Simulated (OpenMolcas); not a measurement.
# Cr²⁺ among point charges: CASSCF and CASPT2 levels and susceptibility

Aim: the splitting of the states of Cr²⁺ in the field of 6 point charges, its lowest levels with spin-orbit coupling and its magnetic susceptibility.

The numbers are computed with OpenMolcas 26.06 (state-averaged CASSCF and CASPT2, spin-orbit coupling by RASSI with atomic mean-field integrals), except any that are marked as measured or tabulated.

### Step 1. Starting point

| Item | Value |
| --- | --- |
| Species | Cr²⁺ (chromium, Z = 24, 22 electrons) |
| Basis | ANO-RCC-VDZP [5s4p2d1f], 34 functions |
| Scalar Hamiltonian | DKH2, point nucleus |
| Inactive shells | 1s 2s 2p 3s 3p |
| Active space | 4 electrons in 5 orbitals (3d) |
| Some configurations of this space | 3d⁴ |
| Orbitals | optimised for each spin and parity, averaged over all roots |

The outer shells:

3d4
```
3d [↑ ][↑ ][↑ ][↑ ][  ]
```

The ion sits among 6 point charges of -2 e arranged as an octahedron (Oh), 1.96 Å from the ion.

The work runs as a chain of OpenMolcas steps in one folder; each step below is one input file. Labels, J, g values, rates, χT and fits are worked out afterwards by a script from the matrices that RASSI stores. The input lists half of the charges; inversion (Group=XYZ) makes the rest.

### Step 2. Basis and integrals

Input file a.inp:

```
&GATEWAY
Coord
1

Cr 0.0 0.0 0.0
Basis=ANO-RCC-VDZP
Group=XYZ
NoMove
AngMom=0.0 0.0 0.0
AMFI
XField
3 Angstrom 0
1.960000 0.000000 0.000000 -2.000000
0.000000 1.960000 0.000000 -2.000000
0.000000 0.000000 1.960000 -2.000000
&SEWARD
```

Run with:

```
$ OMP_NUM_THREADS=1 MOLCAS_MEM=1689 MOLCAS_PROJECT=a pymolcas a.inp > a.log
```

Log:

```text
Basis set label: CR.ANO-RCC...5S4P2D1F.

      Electronic valence basis set:
      ------------------
      Associated Effective Charge  24.000000 au
      Associated Actual Charge     24.000000 au
      Nuclear Model: Point charge

      Shell  nPrim  nBasis  Cartesian Spherical Contaminant
         s      21       5        X
         p      15       4        X
         d      10       2                 X
         f       6       1                 X
                  Relativistic Douglas-Kroll-Hess integrals:
                    - DKH order of Hamiltonian: 2
                    - DKH order of Properties : 0
                  Atomic mean-field integrals
```

### Step 3. Reference wave functions, quintets of even parity, 5 roots

Input file a.inp:

```
&RASSCF
FileOrb=start.orb
Symmetry=1
Spin=5
nActEl=4 0 0
Inactive=3 6
Ras2=5 0
CIRoot=5 5 1
SDav=5
CIMx=300
Iter=120 100
PrWF=0.3
OrbListing=Nothing
MaxOrb=0
>>> COPY $Project.JobIph JOB001
```

Run with:

```
$ OMP_NUM_THREADS=1 MOLCAS_MEM=1689 MOLCAS_PROJECT=a pymolcas a.inp > a.log
```

start.orb holds the contracted functions of the basis, ordered by shell, or the orbitals of the step before.

Log (excerpt; [...] marks lines left out):

```text
[...]
      Number of active orbitals                  5
[...]
      Spin quantum number                      2.0
[...]
      Active orbitals                            5   0
[...]
      Number of CSFs                             5
      Number of root(s) required                 5
[...]
      Convergence after  9 iterations
[...]
      Natural orbitals and occupation numbers for root  1
      sym 1:   1.000000   1.000000  -0.000000   1.000000   1.000000
      Natural orbitals and occupation numbers for root  2
      sym 1:   1.000000   1.000000   0.000000   1.000000   1.000000
      Natural orbitals and occupation numbers for root  3
      sym 1:   0.000000   1.000000   1.000000   1.000000   1.000000
::    RASSCF root number  1 Total energy:  -1055.37895511
::    RASSCF root number  2 Total energy:  -1055.37895511
::    RASSCF root number  3 Total energy:  -1055.34184579
::    RASSCF root number  4 Total energy:  -1055.34184579
::    RASSCF root number  5 Total energy:  -1055.34184579
```

### Step 4. CASSCF: triplets of even parity, 45 roots

Input file a.inp:

```
&RASSCF
FileOrb=start.orb
Symmetry=1
Spin=3
nActEl=4 0 0
Inactive=3 6
Ras2=5 0
CIRoot=45 45 1
SDav=45
CIMx=300
Iter=120 100
PrWF=0.3
OrbListing=Nothing
MaxOrb=0
>>> COPY $Project.JobIph JOB002
```

Log (excerpt; [...] marks lines left out):

```text
[...]
      Number of active orbitals                  5
[...]
      Spin quantum number                      1.0
[...]
      Active orbitals                            5   0
[...]
      Number of CSFs                            45
      Number of root(s) required                45
[...]
      Convergence after  7 iterations
[...]
      Natural orbitals and occupation numbers for root  1
      sym 1:   1.898011   0.979132   0.028758   1.016701   0.077398
      Natural orbitals and occupation numbers for root  2
      sym 1:   0.985489   1.901020   0.034171   1.010174   0.069145
      Natural orbitals and occupation numbers for root  3
      sym 1:   1.003592   0.994841   0.087603   1.884444   0.029519
::    RASSCF root number  1 Total energy:  -1055.31856876
::    RASSCF root number  2 Total energy:  -1055.31856876
::    RASSCF root number  3 Total energy:  -1055.31856876
[...]
::    RASSCF root number 27 Total energy:  -1055.21919944
::    RASSCF root number 28 Total energy:  -1055.21919944
::    RASSCF root number 29 Total energy:  -1055.21919944
::    RASSCF root number 30 Total energy:  -1055.21144885
```

### Step 5. CASSCF: singlets of even parity, 50 roots

Input file a.inp:

```
&RASSCF
FileOrb=start.orb
Symmetry=1
Spin=1
nActEl=4 0 0
Inactive=3 6
Ras2=5 0
CIRoot=50 50 1
SDav=50
CIMx=300
Iter=120 100
PrWF=0.3
OrbListing=Nothing
MaxOrb=0
>>> COPY $Project.JobIph JOB003
```

Run with:

```
$ OMP_NUM_THREADS=1 MOLCAS_MEM=1689 MOLCAS_PROJECT=a pymolcas a.inp > a.log
```

Log (excerpt; [...] marks lines left out):

```text
[...]
      Number of active orbitals                  5
[...]
      Spin quantum number                      0.0
[...]
      Active orbitals                            5   0
[...]
      Number of CSFs                            50
      Number of root(s) required                50
[...]
      Convergence after  7 iterations
[...]
      Natural orbitals and occupation numbers for root  1
      sym 1:   1.722307   1.446133   0.058686   0.683896   0.088979
      Natural orbitals and occupation numbers for root  2
      sym 1:   1.827222   1.230552   0.104035   0.798636   0.039556
      Natural orbitals and occupation numbers for root  3
      sym 1:   1.355184   1.773235   0.724084   0.051841   0.095656
::    RASSCF root number  1 Total energy:  -1055.27504546
::    RASSCF root number  2 Total energy:  -1055.27504546
::    RASSCF root number  3 Total energy:  -1055.27504546
[...]
::    RASSCF root number 27 Total energy:  -1055.17334910
::    RASSCF root number 28 Total energy:  -1055.15770602
::    RASSCF root number 29 Total energy:  -1055.15770602
::    RASSCF root number 30 Total energy:  -1055.15770602
```

### Step 6. State interaction with spin-orbit coupling

Input file a.inp:

```
&RASSI
NrOfJobIphs=3 5 45 50
1 2 3 4 5
1 2 3 4 5 6 7 8 9 10 11 12 13 14 15 16 17 18 19 20 21 22 23 24 25 26 27
28 29 30 31 32 33 34 35 36 37 38 39 40 41 42 43 44 45
1 2 3 4 5 6 7 8 9 10 11 12 13 14 15 16 17 18 19 20 21 22 23 24 25 26 27
28 29 30 31 32 33 34 35 36 37 38 39 40 41 42 43 44 45 46 47 48 49 50
IphNames
JOB001
JOB002
JOB003
EJob
SpinOrbit
DIPRint=1.0
SOCoupling=1000.0
Subsets=2
Property=9
'ANGMOM' 1 'ANGMOM' 2 'ANGMOM' 3 'MLTPL  1' 1 'MLTPL  1' 2 'MLTPL  1' 3
'AMFI' 1 'AMFI' 2 'AMFI' 3
SOProperty=3
'ANGMOM' 1 'ANGMOM' 2 'ANGMOM' 3
```

Log (excerpt; [...] marks lines left out):

```text
SPIN-FREE ENERGIES:
  (Shifted by EMIN (a.u.) =      -1055.3789551068)
 SF State       Relative EMIN(au)   Rel lowest level(eV)    D:o, cm**(-1)      L_eff
     1             0.0000000000        0.0000000000              0.0000         2.0
     2             0.0000000000        0.0000000000              0.0000         2.0
     3             0.0371093149        1.0097959000           8144.5532         2.0
     4             0.0371093149        1.0097959000           8144.5532         2.0
     5             0.0371093149        1.0097959000           8144.5532         2.0
     6             0.0603863478        1.6431962348          13253.2714         4.1
     7             0.0603863478        1.6431962348          13253.2714         4.1
     8             0.0603863478        1.6431962348          13253.2714         4.1
     9             0.0893170817        2.4304416076          19602.8336         4.9
    10             0.0893170817        2.4304416076          19602.8336         4.9
[...]
Eigenvalues of complex Hamiltonian:
   -----------------------------------
  (Shifted by EMIN (a.u.) =      -1055.3789551068)
 SO State       Relative EMIN(au)   Rel lowest level(eV)    D:o, cm**(-1)     J-value
     1            -0.0001240224        0.0000000000              0.0000         2.3
     2            -0.0000970103        0.0007350358              5.9285         2.6
     3            -0.0000970103        0.0007350358              5.9285         2.6
     4            -0.0000970103        0.0007350358              5.9285         1.5
     5            -0.0000700926        0.0014675058             11.8362         2.3
     6            -0.0000700926        0.0014675058             11.8362         2.3
     7            -0.0000458191        0.0021280194             17.1636         2.3
     8            -0.0000458191        0.0021280194             17.1636         2.4
     9            -0.0000458191        0.0021280194             17.1636         2.4
    10            -0.0000214978        0.0027898380             22.5016         2.4
    11             0.0365440165        0.9977881706           8047.7043         2.0
[...]
```

These steps: 23 s of run time, 1 thread of Arm Neoverse V1, shared host.

States without spin-orbit coupling:

```csv
state,degeneracy,E (cm-1),free-ion L (%)
5E,2,0,D (100)
5T2,3,8145,D (100)
3T1,3,13253,H (50)
3E,2,19603,H (94)
3T1,3,19941,H (44)
3T2,3,20664,F (51)
3A2,1,22549,F (100)
1T2,3,22806,G (53)
3A1,1,23285,G (100)
1E,2,23739,I (77)
3E,2,26846,G (76)
3T1,3,27239,H (61)
1A1,1,27797,G (42)
3T2,3,28738,H (50)
1A2,1,29105,I (97)
1T2,3,29222,I (62)
3T1,3,30425,G (37)
1T1,3,30695,I (49)
3E,2,34685,D (76)
1E,2,34883,D (51)
3T2,3,35062,G (69)
3T1,3,36763,F (36)
3T2,3,36767,D (87)
1T2,3,37289,I (88)
```

With spin-orbit coupling:

| E (cm-1) | Degeneracy | Label | 2S+1 |
| --- | --- | --- | --- |
| 0.0 | 1 | A1 | 5 |
| 5.9 | 3 | T1 | 5 |
| 11.8 | 2 | E | 5 |
| 17.2 | 3 | T2 | 5 |
| 22.5 | 1 | A2 | 5 |
| 8048 | 3 | T2 | 5 |
| 8050 | 3 | T1 | 5 |
| 8052 | 1 | A1 | 5 |
| 8222 | 3 | T1 | 5 |
| 8224 | 2 | E | 5 |
| 8335 | 3 | T2 | 5 |
| 13117 | 1 | A1 | 3 |
| 13203 | 3 | T1 | 3 |
| 13334 | 3 | T2 | 3 |
| 13340 | 2 | E | 3 |
| 19607 | 3 | T2 | 3 |
| 19616 | 3 | T1 | 3 |
| 19660 | 1 | A1 | 3 |
| 19815 | 3 | T1 | 3 |
| 20114 | 3 | T2 | 3 |
| 20121 | 2 | E | 3 |
| 20592 | 2 | E | 3 |
| 20631 | 3 | T1 | 3 |
| 20725 | 3 | T2 | 3 |

The table of states holds 24 of 43 computed; the rest, higher up, is left out.

Powder χT (cm³ K/mol): 1.29 at 2 K, 2.27 at 5 K, 2.67 at 10 K, 2.84 at 20 K, 2.90 at 50 K, 2.92 at 100 K, 2.93 at 150 K, 2.94 at 200 K, 2.94 at 250 K, 2.95 at 300 K.

### Step 7. CASPT2: IPEA 0.25, imaginary shift 0.1 (closed shells correlated: 3s 3p)

Input file a.inp:

```
>>> COPY JOB001 $Project.JobIph
&CASPT2
Multistate=5 1 2 3 4 5
NoMult
Frozen=2 3
IPEA=0.25
Imaginary=0.1
MaxIter=60
WThr=0.0 0.3 0.05
PrWF=0.5
NoMix
>>> COPY JOB002 $Project.JobIph
&CASPT2
Multistate=45 1 2 3 4 5 6 7 8 9 10 11 12 13 14 15 16 17 18 19 20 21 22
23 24 25 26 27 28 29 30 31 32 33 34 35 36 37 38 39 40 41 42 43 44 45
NoMult
Frozen=2 3
IPEA=0.25
Imaginary=0.1
MaxIter=60
WThr=0.0 0.3 0.05
PrWF=0.5
NoMix
>>> COPY JOB003 $Project.JobIph
&CASPT2
Multistate=50 1 2 3 4 5 6 7 8 9 10 11 12 13 14 15 16 17 18 19 20 21 22
23 24 25 26 27 28 29 30 31 32 33 34 35 36 37 38 39 40 41 42 43 44 45 46
47 48 49 50
NoMult
Frozen=2 3
IPEA=0.25
Imaginary=0.1
MaxIter=60
WThr=0.0 0.3 0.05
PrWF=0.5
NoMix
```

Run with:

```
$ OMP_NUM_THREADS=1 MOLCAS_MEM=1689 MOLCAS_PROJECT=a pymolcas a.inp > a.log
```

Log (excerpt; [...] marks lines left out):

```text
[...]
      Active orbitals                            5   0
[...]
      E2 (Variational):          -0.3071915534
      Total energy:           -1055.6861466602
[...]
::    CASPT2 Root  1     Total energy:  -1055.68614666
::    CASPT2 Root  2     Total energy:  -1055.68608642
[...]
::    CASPT2 Root 27     Total energy:  -1055.50187282
::    CASPT2 Root 28     Total energy:  -1055.48558186
::    CASPT2 Root 29     Total energy:  -1055.48578972
::    CASPT2 Root 30     Total energy:  -1055.48574362
```

Time for this run: 7.4 s (1 thread of Arm Neoverse V1, shared host).

SS-CASPT2: lowest energy less the reference's lowest, -0.3072 hartree; reference weights 0.917 to 0.948.

Spin-free states, with their symmetry labels:

```csv
state,degeneracy,E (cm-1),free-ion L (%)
5E,2,0,D (100)
5T2,3,9465,D (100)
3T1,3,11201,H (50)
3T1,3,16785,H (44)
3T2,3,17770,F (51)
3E,2,17904,H (94)
3A2,1,19145,F (100)
1T2,3,19404,G (53)
3A1,1,19890,G (100)
1E,2,20615,I (77)
1A1,1,22140,G (42)
3E,2,23483,G (76)
1T2,3,25900,I (62)
3T1,3,25940,H (61)
1A2,1,26421,I (97)
1T1,3,27087,I (49)
3T2,3,27721,H (50)
3T1,3,29414,G (37)
1E,2,29547,D (51)
3E,2,30900,D (76)
3T2,3,31904,D (87)
3T2,3,33121,G (69)
1A1,1,35634,S (55)
1T2,3,36174,I (88)
```

With spin-orbit coupling:

```tsv
E (cm-1)	Degeneracy	Label	2S+1
0	1	A1	5
6	3	T1	5
12	2	E	5
17	3	T2	5
22	1	A2	5
9370	1	A1	5
9370	3	T1	5
9370	3	T2	5
9540	3	T1	5
9540	2	E	5
9650	3	T2	5
11060	1	A1	3
11150	3	T1	3
11280	3	T2	3
11290	2	E	3
16510	1	A1	3
16660	3	T1	3
16950	3	T2	3
16970	2	E	3
17700	2	E	3
17740	3	T1	3
17820	3	T2	3
17910	3	T2	3
17920	1	A2	3
```

Powder χT (cm³ K/mol): 1.29 at 2 K, 2.28 at 5 K, 2.69 at 10 K, 2.85 at 20 K, 2.91 at 50 K, 2.93 at 100 K, 2.94 at 150 K, 2.95 at 200 K, 2.95 at 250 K, 2.96 at 300 K.

A ligand-field fit to the states below 45000 cm-1 gives 10Dq = 9795 cm-1, B = 814 cm-1 and C = 3343 cm-1 (C/B = 4.11), with a deviation of 843 cm-1.

### Step 8. The methods side by side

A. CASSCF
B. SS-CASPT2, IPEA 0.25, imaginary shift 0.1 (closed shells correlated: 3s 3p)

```csv
method,ground state,first state of that spin (cm-1),first gap with spin-orbit (cm-1),χT at 300 K
A,5E,5T2 8145,5.9,2.95
B,5E,5T2 9465,5.9,2.96
```

### Step 9. Outcome

```
                                            quantity                                                                        value
                                              method  SS-CASPT2, IPEA 0.25, imaginary shift 0.1 (closed shells correlated: 3s 3p)
                              spin-free ground state                                               5E, 2-fold in its orbital part
first state of the same spin within the active space                                                             5T2 at 9460 cm⁻¹
                                        lowest level                                                                    1-fold A1
                                          next level                                                                     5.9 cm⁻¹
                                         χT at 300 K                                                               2.96 cm³ K/mol
                           effective moment at 300 K                                                                      4.86 μB
```

Cost by method:

```csv
method,time of its own steps,time with the reference
A. CASSCF,23 s,23 s
"B. SS-CASPT2, IPEA 0.25, imaginary shift 0.1, +3s 3p",7.4 s,30 s
```

Times are of one thread on a shared host.

What this shows: The spin-free ground state (5E) comes to 100 % from free-ion D terms and keeps the highest spin of the shell. χT at 300 K is 2.96, against 3.01 cm³ K/mol for the spin alone; near agreement at one temperature doesn't show that the orbital moment is quenched. An active space of the d shell alone favours high spin; real ions in strong fields can be low spin. A ligand-field fit to the states below 45000 cm-1 gives 10Dq = 9795 cm-1, B = 814 cm-1 and C = 3343 cm-1 (C/B = 4.11), with a deviation of 843 cm-1. CASPT2 does not keep the components of a term degenerate, and the means are used. An orbital doublet at a regular site is open to a Jahn-Teller distortion, which this geometry leaves out. The field of point charges can differ much from that of real complexes. With metal d orbitals alone active, the gaps between spin states are rough; where two lie within a few thousand cm-1, their order is open. This is an electrostatic model: the charges have no orbitals.
